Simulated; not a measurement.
# HfB4C: what a guessed cell relaxes into

The task: take a trial cell of HfB4C to zero force and stress.

Method: DFT PBE, scalar-relativistic, plane waves, PAW.

## 1. The structure to begin with

The structure is cubic, space group F-43m (No. 216). The conventional cell has a = 6.153 Å, b = 6.153 Å, c = 6.153 Å, α = 90.00°, β = 90.00°, γ = 90.00°. Hf (site symmetry -43m) has 12 B at 2.55 Å and 4 C at 2.66 Å as nearest neighbours. Around B (site symmetry 3m) lie 6 B at 2.16 to 2.19 Å and 3 C at 2.55 Å and 3 Hf at 2.55 Å. C (site symmetry -43m) has 12 B at 2.55 Å and 4 Hf at 2.66 Å as nearest neighbours.

Structure file:

```xyz
6
Lattice="0.0000 3.0765 3.0765 3.0765 0.0000 3.0765 3.0765 3.0765 0.0000" Properties=species:S:1:pos:R:3 pbc="T T T"
Hf    1.5383    1.5383    1.5383
B     2.3020    2.3020    3.8510
B     2.3020    3.8510    2.3020
B     3.8510    2.3020    2.3020
B     3.8510    3.8510    3.8510
C     0.0000    0.0000    0.0000
```

A structure generator made this guess: species swapped into a database cell of YbCdCu4 (F-43m, No. 216), with Hf on the Yb sites, C on the Cd sites and B on the Cu sites. The dimensions are guesses.

## 2. The guess as it stands, on a coarse mesh

Input file input.yaml:

```yaml
crystal:
  lattice:
    - [0.0, 3.07652169, 3.07652169]
    - [3.07652169, 0.0, 3.07652169]
    - [3.07652169, 3.07652169, 0.0]
  atoms:
    - { symbol: Hf, position: [0.25, 0.25, 0.25] }
    - { symbol: B, position: [0.62587, 0.62587, 0.12239] }
    - { symbol: B, position: [0.62587, 0.12239, 0.62587] }
    - { symbol: B, position: [0.12239, 0.62587, 0.62587] }
    - { symbol: B, position: [0.62587, 0.62587, 0.62587] }
    - { symbol: C, position: [0.0, 0.0, 0.0] }
basis:
  ecutwfc: 420
kpoints:
  mp_grid: { grid: [6, 6, 6] }
hamiltonian:
  xc: pbe
scf:
  occupations: { method: gaussian, width: 0.1 }
  lower_state_search: "off"
output:
  forces: true
  stress: true
  eigenvalues: true
```

Run with:

```
$ dft run input.yaml --threads 1 --pin off --max-ram 2560MiB --backend cpu --events-out ev --progress --plain --runs-dir out
```

Log (excerpt; [...] marks lines left out):

```text
Warning: RAYON_NUM_THREADS=1 ignored (pool sized by the plan → 1); use --threads N
[...]
Pseudopotentials: kind: paw
Pseudopotential: Hf, paw, valence charge 26, recommended cutoff 420 eV (normal), Hf.paw
Pseudopotential: B, paw, valence charge 3, recommended cutoff 420 eV (normal), B.paw
Pseudopotential: C, paw, valence charge 4, recommended cutoff 420 eV (normal), C.paw
Functional definition: PBE
[...]
Crystal: 6 atoms, lattice volume = 58.238 Å³
Basis set: ecut = 420 eV, 1139 PW (Γ), exchange–correlation on 60×60×60 points (8 copies of the dense FFT grid, shifted against one another)
Bands: 27, of which v1, the nominal top of the filled ones, is band 21 counted from 1 (20 counted from 0)
Symmetry: 24 space group operations
Space group: F-43m (ITA 216), of the structure as read, at distance tolerance 3.9e-5 Å
k-points: 16 of 216 (time reversal used)
[...]
SCF iter   1: F=—  HF=-16588.549435 eV  |F-HF|=—  |Δ(HF+E_count)|=         —  Δρ=9.14e-3  dr2=7.50e-2  ethr=1.77e-3  ⟨swp⟩=4.1  Hψ=1514  notcnv=0
[...]
SCF iter   7: F=-16588.535390 eV  HF=-16588.535390 eV  |F-HF|=7.67e-9  |Δ(HF+E_count)|=   2.11e-7  Δρ=5.45e-6  dr2=5.36e-9  ethr=2.38e-10  ⟨swp⟩=8.1  Hψ=1930  notcnv=0
[...]
SCF converged after 7 iterations
Free energy (F): -16588.535390 eV
[...]
E sigma→0 (E₀):  -16588.531884 eV
Entropy (-TS):   -0.007011 eV (-1.169 meV/atom)
Fermi energy:    13.527504 eV
[...]
--- Forces (eV/Å), atoms counted from 1 ---
  atom   1  Hf     0.00000000    -0.00000000    -0.00000000
  atom   2  B     -0.16137462    -0.16137462     0.16137462
  atom   3  B     -0.16137462     0.16137462    -0.16137462
  atom   4  B      0.16137462    -0.16137462    -0.16137462
  atom   5  B      0.16137462     0.16137462     0.16137462
  atom   6  C      0.00000000    -0.00000000    -0.00000000
[...]
--- Stress (GPa, compression-positive) ---
      -23.116992      -0.000000      -0.000000
       -0.000000     -23.116992       0.000000
       -0.000000       0.000000     -23.116992
  P = ⅓ Tr σ = -23.1170 GPa (-231.170 kbar)
--- Band table (eV; the first three rows and the last of 16) ---
  k-point 0: bands = ["-47.3674", "-16.1238", "-16.1238", "-16.1238", "-0.2319", "2.5958", "2.6373", "2.6373", "2.6373", "2.6494", "2.6494", "2.6494", "6.3984", "8.0118", "8.3009", "8.3009", "8.3009", "10.8614", "10.8614", "11.5004", "11.5004", "11.5004", "14.6246", "14.6246", "14.6246", [...]
[...]
```

It took 3.3 s on 1 thread of Intel Xeon at 2.70GHz, shared host; peak memory 0.36 GiB.

Read-out: pressure -23.1 GPa, largest force 0.28 eV/Å, gap on this mesh none (metal). A cheap, loose relaxation comes first.

## 3. Rough relaxation on the coarse mesh

input.yaml, as its differences from that of step 2:

```diff
@@ -25 +25,6 @@
   eigenvalues: true
+relax:
+  adjacent_minimum: "off"
+  f_tol: 0.04
+  max_steps: 70
+  cell: { stress_tol: 0.4 }
```

Run with:

```
$ dft run input.yaml --threads 1 --pin off --max-ram 2560MiB --backend cpu --events-out ev --progress --plain --runs-dir out
```

Log:

```text
Warning: RAYON_NUM_THREADS=1 ignored (pool sized by the plan → 1); use --threads N
Engine: dft, x86_64-unknown-linux-gnu
[... 5 set-up lines as earlier in the session ...]
  parameter kappa = 0.804
  parameter beta = 0.06672455060314922
  exchange = pbe_x(kappa = kappa, mu = beta*pi^2/3)
  correlation = pbe_c(beta = beta)
Crystal: 6 atoms, lattice volume = 58.238 Å³
Basis set: ecut = 420 eV, 1139 PW (Γ), exchange–correlation on 60×60×60 points (8 copies of the dense FFT grid, shifted against one another)
Bands: 27, of which v1, the nominal top of the filled ones, is band 21 counted from 1 (20 counted from 0)
[... 2 set-up lines as earlier in the session ...]
k-points: 16 of 216 (time reversal used)
Non-local potential: Hf, projectors of the file, l = 0: 3, l = 1: 2, l = 2: 2, l = 3: 3
Non-local potential: B, projectors of the file, l = 0: 2, l = 1: 2, l = 2: 1
Non-local potential: C, projectors of the file, l = 0: 2, l = 1: 2, l = 2: 1
PAW form: soft (Blöchl's): semilocal exchange-correlation on the pseudo side does not see the compensation charge
PAW one-centre angular grid: Hf, 590 points (default); XC on 64 Gauss nodes
PAW one-centre angular grid: B, 110 points (default); XC on 64 Gauss nodes
PAW one-centre angular grid: C, 110 points (default); XC on 64 Gauss nodes
Initial density: superposition of atomic densities (neutral atoms: chi_scale 0, normalization atom), corrected by the library's trained network
Initial wavefunctions: pseudopotential atomic-orbital guess
Functional: x = pbe(κ = 0.804, μ = 0.2195149727645171), c = pbe(β = 0.06672455060314922)
SCF iter   1: F=—  HF=-16588.549438 eV  |F-HF|=—  |Δ(HF+E_count)|=         —  Δρ=9.14e-3  dr2=7.50e-2  ethr=1.77e-3  ⟨swp⟩=4.1  Hψ=1508  notcnv=0
preconditioner: auto → none  [insulator: Δε(μ)=0.131 eV  Ē_g=13.847 eV  σ=0.100 eV  W_gap=0.59  n_scr=14 (ndim 8)  ℏωp=30.8 eV  f_vac=0.000  D(μ)=1.53/eV (n_scr^D=14)  ε∞_Penn≈5.9]
SCF iter   2: F=—  HF=-16588.536826 eV  |F-HF|=—  |Δ(HF+E_count)|=   1.26e-2  Δρ=3.57e-3  dr2=1.01e-2  ethr=1.79e-4  ⟨swp⟩=1.3  Hψ=575  notcnv=0
SCF iter   3: F=—  HF=-16588.535509 eV  |F-HF|=—  |Δ(HF+E_count)|=   1.32e-3  Δρ=1.04e-3  dr2=8.40e-4  ethr=2.39e-5  ⟨swp⟩=2.0  Hψ=498  notcnv=0  defer=3
SCF iter   4: F=—  HF=-16588.535377 eV  |F-HF|=—  |Δ(HF+E_count)|=   1.31e-4  Δρ=2.62e-4  dr2=1.82e-5  ethr=2.00e-6  ⟨swp⟩=2.8  Hψ=692  notcnv=0  defer=3
SCF iter   5: F=—  HF=-16588.535387 eV  |F-HF|=—  |Δ(HF+E_count)|=   1.01e-5  Δρ=1.16e-4  dr2=3.10e-6  ethr=4.33e-8  ⟨swp⟩=2.0  Hψ=741  notcnv=0  defer=3
SCF iter   6: F=—  HF=-16588.535390 eV  |F-HF|=—  |Δ(HF+E_count)|=   2.21e-6  Δρ=2.27e-5  dr2=1.10e-7  ethr=7.38e-9  ⟨swp⟩=2.2  Hψ=700  notcnv=0  defer=3
SCF iter   7: F=-16588.535390 eV  HF=-16588.535390 eV  |F-HF|=3.73e-9  |Δ(HF+E_count)|=   1.23e-7  Δρ=3.86e-6  dr2=2.89e-9  ethr=2.38e-10  ⟨swp⟩=8.1  Hψ=1637  notcnv=0
SCF 1 converged in 7 iterations: F = -16588.535390 eV  dr2 = 2.89e-9
relax step   1: F+E_penalty+E_count = -16588.53538980 eV  Δ(F+E_penalty+E_count) = +0.000e0 eV  max|allowed force component| = 1.614e-1 eV/Å  Δτ_max = 0.0000 Å  P = -23.117 GPa  Ω = 58.238 Å³  (7 SCF iters, dr2 threshold 1.00e-7 eV, accepted)
Crystal: 6 atoms, lattice volume = 50.130 Å³
Basis set: ecut = 420 eV, 941 PW (Γ), exchange–correlation on 60×60×60 points (8 copies of the dense FFT grid, shifted against one another)
Initial density: handed on by an earlier stage of this run
Initial wavefunctions: those handed on with the density
iter 1 solved again at ethr=4.43e-4 eV; its pass at ethr=3.10e-3 eV (dr2=1.86e-1 eV) is discarded
SCF iter   1: F=—  HF=-16589.204595 eV  |F-HF|=—  |Δ(HF+E_count)|=         —  Δρ=1.40e-2  dr2=1.85e-1  ethr=4.43e-4  ⟨swp⟩=1.0  Hψ=2396  notcnv=0
preconditioner: auto → Kerker (q_TF=auto, 2.649 Å⁻¹)  [metal: Δε(μ)=0.069 eV  Ē_g=14.350 eV  σ=0.100 eV  W_gap=0.36  n_scr=14 (ndim 8)  ℏωp=33.2 eV  f_vac=0.000  D(μ)=1.49/eV (n_scr^D=14)]
SCF iter   2: F=—  HF=-16589.178038 eV  |F-HF|=—  |Δ(HF+E_count)|=   2.66e-2  Δρ=8.17e-3  dr2=6.66e-2  ethr=4.42e-4  ⟨swp⟩=1.0  Hψ=432  notcnv=0
SCF iter   3: F=—  HF=-16589.163332 eV  |F-HF|=—  |Δ(HF+E_count)|=   1.47e-2  Δρ=1.22e-3  dr2=6.61e-4  ethr=1.59e-4  ⟨swp⟩=2.0  Hψ=497  notcnv=0
SCF iter   4: F=—  HF=-16589.163054 eV  |F-HF|=—  |Δ(HF+E_count)|=   2.77e-4  Δρ=6.70e-4  dr2=2.15e-4  ethr=1.57e-6  ⟨swp⟩=2.0  Hψ=752  notcnv=0
SCF iter   5: F=—  HF=-16589.162833 eV  |F-HF|=—  |Δ(HF+E_count)|=   2.21e-4  Δρ=2.09e-4  dr2=2.31e-5  ethr=5.12e-7  ⟨swp⟩=2.0  Hψ=762  notcnv=0
SCF iter   6: F=—  HF=-16589.162804 eV  |F-HF|=—  |Δ(HF+E_count)|=   2.85e-5  Δρ=4.30e-5  dr2=9.50e-7  ethr=5.51e-8  ⟨swp⟩=2.0  Hψ=762  notcnv=0
SCF iter   7: F=-16589.162804 eV  HF=-16589.162804 eV  |F-HF|=3.40e-8  |Δ(HF+E_count)|=   3.91e-7  Δρ=9.54e-6  dr2=3.17e-8  ethr=1.43e-9  ⟨swp⟩=5.3  Hψ=1808  notcnv=0
SCF 2 converged in 7 iterations: F = -16589.162804 eV  dr2 = 3.17e-8
relax step   2: F+E_penalty+E_count = -16589.16280401 eV  Δ(F+E_penalty+E_count) = -6.274e-1 eV  max|allowed force component| = 1.895e-1 eV/Å  Δτ_max = 0.0069 Å  P = +2.376 GPa  Ω = 50.130 Å³  energy of the carried Pulay correction = +1.209e-2 eV  (7 SCF iters, dr2 threshold 6.00e-7 eV, accepted)
Crystal: 6 atoms, lattice volume = 50.730 Å³
Basis set: ecut = 420 eV, 965 PW (Γ), exchange–correlation on 60×60×60 points (8 copies of the dense FFT grid, shifted against one another)
iter 1 solved again at ethr=1.53e-5 eV; its pass at ethr=3.10e-3 eV (dr2=6.42e-3 eV) is discarded
SCF iter   1: F=—  HF=-16589.181590 eV  |F-HF|=—  |Δ(HF+E_count)|=         —  Δρ=2.37e-3  dr2=6.31e-3  ethr=1.53e-5  ⟨swp⟩=1.5  Hψ=1908  notcnv=0
preconditioner: auto → Kerker (q_TF=auto, 2.644 Å⁻¹)  [metal: Δε(μ)=0.105 eV  Ē_g=14.269 eV  σ=0.100 eV  W_gap=0.47  n_scr=14 (ndim 8)  ℏωp=33.0 eV  f_vac=0.000  D(μ)=1.17/eV (n_scr^D=8)]
SCF iter   2: F=—  HF=-16589.180339 eV  |F-HF|=—  |Δ(HF+E_count)|=   1.25e-3  Δρ=1.42e-3  dr2=2.35e-3  ethr=1.50e-5  ⟨swp⟩=1.0  Hψ=432  notcnv=0
SCF iter   3: F=—  HF=-16589.179543 eV  |F-HF|=—  |Δ(HF+E_count)|=   7.96e-4  Δρ=1.71e-4  dr2=1.17e-5  ethr=5.60e-6  ⟨swp⟩=2.0  Hψ=561  notcnv=0
SCF iter   4: F=—  HF=-16589.179546 eV  |F-HF|=—  |Δ(HF+E_count)|=   2.86e-6  Δρ=1.16e-4  dr2=5.38e-6  ethr=2.78e-8  ⟨swp⟩=2.0  Hψ=770  notcnv=0
iter 5 did not close the SCF: its close was put off for the readings that it lacked (scf_convergence_deferred on its scf_iter line)
SCF iter   5: F=-16589.179538 eV  HF=-16589.179538 eV  |F-HF|=1.30e-7  |Δ(HF+E_count)|=   7.59e-6  Δρ=2.30e-5  dr2=2.03e-7  ethr=1.28e-8  ⟨swp⟩=2.0  Hψ=766  notcnv=0
SCF iter   6: F=-16589.179538 eV  HF=-16589.179538 eV  |F-HF|=3.03e-9  |Δ(HF+E_count)|=   7.14e-8  Δρ=2.61e-6  dr2=4.01e-9  ethr=4.83e-10  ⟨swp⟩=2.6  Hψ=1597  notcnv=0
SCF 3 converged in 6 iterations: F = -16589.179538 eV  dr2 = 4.01e-9
relax step   3: F+E_penalty+E_count = -16589.17953786 eV  Δ(F+E_penalty+E_count) = -1.673e-2 eV  max|allowed force component| = 1.768e-1 eV/Å  Δτ_max = 0.0113 Å  P = -0.217 GPa  Ω = 50.730 Å³  energy of the carried Pulay correction = +1.113e-2 eV  (6 SCF iters, dr2 threshold 6.00e-7 eV, accepted)
[... 10 lines left out ...]
relax step   4: F+E_penalty+E_count = -16589.24550629 eV  Δ(F+E_penalty+E_count) = -6.597e-2 eV  max|allowed force component| = 1.148e-1 eV/Å  Δτ_max = 0.0690 Å  P = -0.292 GPa  Ω = 51.161 Å³  energy of the carried Pulay correction = +1.045e-2 eV  (6 SCF iters, dr2 threshold 6.00e-7 eV, accepted)
[... 12 lines left out ...]
relax step   5: F+E_penalty+E_count = -16589.10655584 eV  Δ(F+E_penalty+E_count) = +1.390e-1 eV  max|allowed force component| = 7.777e-1 eV/Å  Δτ_max = 0.1261 Å  P = +6.049 GPa  Ω = 51.859 Å³  energy of the carried Pulay correction = +9.358e-3 eV  (8 SCF iters, dr2 threshold 6.00e-7 eV, rejected (line search))
[... 13 lines left out ...]
relax step   6: F+E_penalty+E_count = -16589.25734243 eV  Δ(F+E_penalty+E_count) = -1.184e-2 eV  max|allowed force component| = 1.097e-1 eV/Å  Δτ_max = 0.0174 Å  P = -0.471 GPa  Ω = 51.372 Å³  energy of the carried Pulay correction = +1.012e-2 eV  (9 SCF iters, accepted)
[... 12 lines left out ...]
relax step   7: F+E_penalty+E_count = -16589.16566632 eV  Δ(F+E_penalty+E_count) = +9.168e-2 eV  max|allowed force component| = 5.715e-1 eV/Å  Δτ_max = 0.0977 Å  P = +3.303 GPa  Ω = 52.207 Å³  energy of the carried Pulay correction = +8.821e-3 eV  (7 SCF iters, dr2 threshold 6.00e-7 eV, rejected (line search))
[... 12 lines left out ...]
relax step   8: F+E_penalty+E_count = -16589.26721155 eV  Δ(F+E_penalty+E_count) = -9.869e-3 eV  max|allowed force component| = 7.964e-2 eV/Å  Δτ_max = 0.0456 Å  P = -0.172 GPa  Ω = 51.908 Å³  energy of the carried Pulay correction = +9.282e-3 eV  (8 SCF iters, accepted)
[... 11 lines left out ...]
relax step   9: F+E_penalty+E_count = -16589.27096001 eV  Δ(F+E_penalty+E_count) = -3.748e-3 eV  max|allowed force component| = 2.698e-2 eV/Å  Δτ_max = 0.0190 Å  P = +0.022 GPa  Ω = 51.567 Å³  energy of the carried Pulay correction = +9.812e-3 eV  (6 SCF iters, dr2 threshold 3.96e-7 eV, accepted)
Initial wavefunctions: pseudopotential atomic-orbital guess (no wavefunctions were taken with the density)
iter 1 solved again at ethr=2.12e-8 eV; its pass at ethr=3.10e-3 eV (dr2=8.91e-6 eV) is discarded
SCF iter   1: F=—  HF=-16589.264709 eV  |F-HF|=—  |Δ(HF+E_count)|=         —  Δρ=2.57e-4  dr2=4.74e-6  ethr=2.12e-8  ⟨swp⟩=3.5  Hψ=2755  notcnv=0
preconditioner: auto → none  [insulator: Δε(μ)=0.226 eV  Ē_g=14.240 eV  σ=0.100 eV  W_gap=0.73  n_scr=14 (ndim 8)  ℏωp=32.7 eV  f_vac=0.000  D(μ)=0.91/eV (n_scr^D=0)  ε∞_Penn≈6.3]
SCF iter   2: F=—  HF=-16589.264729 eV  |F-HF|=—  |Δ(HF+E_count)|=   1.99e-5  Δρ=1.41e-4  dr2=2.36e-6  ethr=1.13e-8  ⟨swp⟩=2.0  Hψ=768  notcnv=0
SCF iter   3: F=—  HF=-16589.264734 eV  |F-HF|=—  |Δ(HF+E_count)|=   5.00e-6  Δρ=7.12e-5  dr2=3.29e-7  ethr=5.63e-9  ⟨swp⟩=2.0  Hψ=761  notcnv=0
SCF iter   4: F=—  HF=-16589.264735 eV  |F-HF|=—  |Δ(HF+E_count)|=   1.31e-6  Δρ=2.09e-5  dr2=2.79e-8  ethr=7.84e-10  ⟨swp⟩=2.0  Hψ=704  notcnv=0
iter 5 did not close the SCF: its close was put off for the readings that it lacked (scf_convergence_deferred on its scf_iter line)
SCF iter   5: F=-16589.264735 eV  HF=-16589.264735 eV  |F-HF|=2.28e-9  |Δ(HF+E_count)|=   1.27e-7  Δρ=2.97e-6  dr2=7.12e-10  ethr=6.65e-11  ⟨swp⟩=2.0  Hψ=704  notcnv=0
SCF iter   6: F=-16589.264735 eV  HF=-16589.264735 eV  |F-HF|=1.09e-11  |Δ(HF+E_count)|=   2.38e-9  Δρ=2.63e-7  dr2=2.43e-11  ethr=1.69e-12  ⟨swp⟩=2.6  Hψ=1472  notcnv=0
SCF 10 converged in 6 iterations: F = -16589.264735 eV  dr2 = 2.43e-11
relax step  10: F+E_penalty+E_count = -16589.26473515 eV  Δ(F+E_penalty+E_count) = +6.225e-3 eV  max|allowed force component| = 2.634e-2 eV/Å  Δτ_max = 0.0000 Å  P = -0.134 GPa  Ω = 51.567 Å³  stress off target by 1.34e-1 GPa  SCF on the basis re-selected at this cell (its energy is not comparable with the rows above)  (6 SCF iters)
basis re-selected at this cell: Δ(F+E_penalty+E_count) = +6.225e-3 eV, ΔP = -0.156 GPa vs the last step (what re-selecting the basis moved, of the pressure what is left beyond the Pulay correction that the steps carried, after the strain that the cell walked since its last selection, with what the two solves' SCF thresholds leave and, on support functions, any second-order correction that the steps lacked; it is no measure of the basis error at this ecutwfc). This SCF's stress stands 1.34e-1 GPa from its target on what of the cell is left free (relax.cell.stress_tol is 4.00e-1 GPa) and its largest allowed force component is 2.63e-2 eV/Å (relax.f_tol is 4.00e-2 eV/Å): within both
SCF converged after 6 iterations
Free energy (F): -16589.264735 eV
Harris-Foulkes:  -16589.264735 eV  (|F-HF|=1.09e-11)
Internal energy: -16589.260200 eV  (E = F + TS)
E sigma→0 (E₀):  -16589.262468 eV
Entropy (-TS):   -0.004535 eV (-0.756 meV/atom)
Fermi energy:    15.644521 eV
--- Per-component energies (eV) ---
  E_band       = 99.208192
  E_kinetic    = 693.993640
  E_local      = -6061.450843  (includes V_loc(G=0)·N_el)
  E_nonlocal   = -1168.267216
  E_hartree    = 2853.609268
  E_xc         = -475.216713
  E_vxc        = -476.832304  (∫ρ·V_xc dr)
  E_paw        = -7340.524713  (= ΣΔE_a)
  E_vpaw       = 1404.546285  (= ΣTr[D̂ρ^β])
  E_aug_tail   = -0.000010  (compensation charges beyond the density's cutoff)
  E_ewald      = -5091.403613
  E_smearing   = -0.004535  (= −TS)
  E_closure    = -0.000000  (closes the sum)
  Σ components = -16589.264735   (vs F -16589.264735, Δ=0.00e0)
--- Forces (eV/Å), atoms counted from 1 ---
  atom   1  Hf    -0.00000000    -0.00000000    -0.00000000
  atom   2  B     -0.02634120    -0.02634120     0.02634120
  atom   3  B     -0.02634120     0.02634120    -0.02634120
  atom   4  B      0.02634120    -0.02634120    -0.02634120
  atom   5  B      0.02634120     0.02634120     0.02634120
  atom   6  C     -0.00000000    -0.00000000    -0.00000000
  max |Σ_I F_I| component: 8.23e-16 eV/Å
--- Stress (GPa, compression-positive) ---
       -0.134268      -0.000000      -0.000000
       -0.000000      -0.134268       0.000000
       -0.000000       0.000000      -0.134268
  P = ⅓ Tr σ = -0.1343 GPa (-1.343 kbar)
--- Band table (eV; the first three rows and the last of 16) ---
  k-point 0: bands = ["-44.9796", "-13.8160", "-13.8160", "-13.8160", "0.6048", "4.9790", "5.0192", "5.0192", "5.0192", "5.0469", "5.0469", "5.0469", "8.2392", "9.3510", "9.8259", "9.8259", "9.8259", "12.4984", "12.4984", "13.0445", "13.0445", "13.0445", "17.3915", "17.3915", "17.3915", "24.0674", "24.0674"]
  k-point 1: bands = ["-44.9793", "-13.8409", "-13.8196", "-13.8196", "0.9381", "4.9834", "5.0075", "5.0234", "5.0234", "5.0420", "5.0420", "5.0472", "7.2011", "8.4107", "9.7204", "9.7204", "11.1211", "12.0197", "12.0197", "14.1205", "14.1205", "14.4995", "16.5170", "17.4713", "17.4713", "23.1874", "23.1874"]
  k-point 2: bands = ["-44.9785", "-13.8900", "-13.8268", "-13.8268", "1.8488", "4.9131", "5.0006", "5.0288", "5.0288", "5.0364", "5.0364", "5.0478", "5.4136", "8.0426", "9.3844", "9.3844", "12.1071", "12.3565", "12.3565", "14.9124", "14.9124", "15.3003", "17.9012", "17.9012", "17.9167", "22.0406", "22.1285"]
  k-point 15: bands = ["-44.9777", "-13.8955", "-13.8666", "-13.8530", "3.4075", "4.2424", "5.0227", "5.0263", "5.0311", "5.0321", "5.0321", "5.0456", "5.0461", "6.5719", "7.8016", "10.3337", "11.9872", "13.1459", "13.9619", "15.6003", "15.9666", "16.2656", "17.5935", "17.7375", "19.9957", "20.6924", "20.9997"]
--- Relaxed structure (9 steps of the walk, 7 accepted, 1 SCFs on fresh bases) ---
  F+E_penalty+E_count = -16589.26473515 eV   max|allowed force component| = 2.634e-2 eV/Å   (the final SCF, on the basis selected at the relaxed cell)
  cell:  # Å, volume = 51.5675 Å³
    - [3.3586844570219004e-33, 2.9542590382472946, 2.9542590382472946]
    - [2.9542590382472946, 3.335336037023786e-33, 2.9542590382472946]
    - [2.9542590382472946, 2.9542590382472946, 4.456318297115514e-33]
  atoms:
    - { symbol: Hf, position: [0.24999999999999997, 0.24999999999999997, 0.24999999999999997] }
    - { symbol: B, position: [0.6381775650795964, 0.6381775650795964, 0.08546730476121045] }
    - { symbol: B, position: [0.6381775650795964, 0.08546730476121045, 0.6381775650795964] }
    - { symbol: B, position: [0.08546730476121045, 0.6381775650795964, 0.6381775650795964] }
    - { symbol: B, position: [0.6381775650795964, 0.6381775650795964, 0.6381775650795964] }
    - { symbol: C, position: [7.048233568510425e-20, 3.524116784255541e-19, 1.1747055947518785e-19] }
```

It took 35 s on 1 thread of Intel Xeon at 2.70GHz, shared host; peak memory 0.39 GiB.

The steps of the relaxation:

| step | E - E(step 1) (eV/cell) | largest force component (eV/Å) | pressure (GPa) | volume (Å³) |
| --- | --- | --- | --- | --- |
| 1 | 0.0000 | 0.1614 | -23.12 | 58.24 |
| 2 | -0.6274 | 0.1895 | 2.38 | 50.13 |
| 3 | -0.6441 | 0.1768 | -0.22 | 50.73 |
| 4 | -0.7101 | 0.1148 | -0.29 | 51.16 |
| 5 | -0.5712 | 0.7777 | 6.05 | 51.86 |
| 6 | -0.7220 | 0.1097 | -0.47 | 51.37 |
| 7 | -0.6303 | 0.5715 | 3.30 | 52.21 |
| 8 | -0.7318 | 0.0796 | -0.17 | 51.91 |
| 9 | -0.7356 | 0.0270 | 0.02 | 51.57 |
| 10 | -0.7293 | 0.0263 | -0.13 | 51.57 |

Step 1 is the start. Step 10 repeats the geometry before it on a plane-wave basis chosen anew for that cell, so its energy need not be comparable with the rows above. Steps 5, 7 were tried and not accepted.

Lengths and angles in the start's conventional setting:

|  | before | after | change |
| --- | --- | --- | --- |
| a (Å) | 6.153 | 5.909 | -4.0 % |
| b (Å) | 6.153 | 5.909 | -4.0 % |
| c (Å) | 6.153 | 5.909 | -4.0 % |
| volume (Å³/atom) | 9.71 | 8.59 | -11.5 % |
| shortest distance (Å) | 2.160 | 1.869 | -13.5 % |
| space group (0.01 Å) | F-43m | F-43m | same |

Forces and stress were held to the start's 24 operations: a distortion of lower symmetry was not tested.

(Continued in part 2 of 2.)
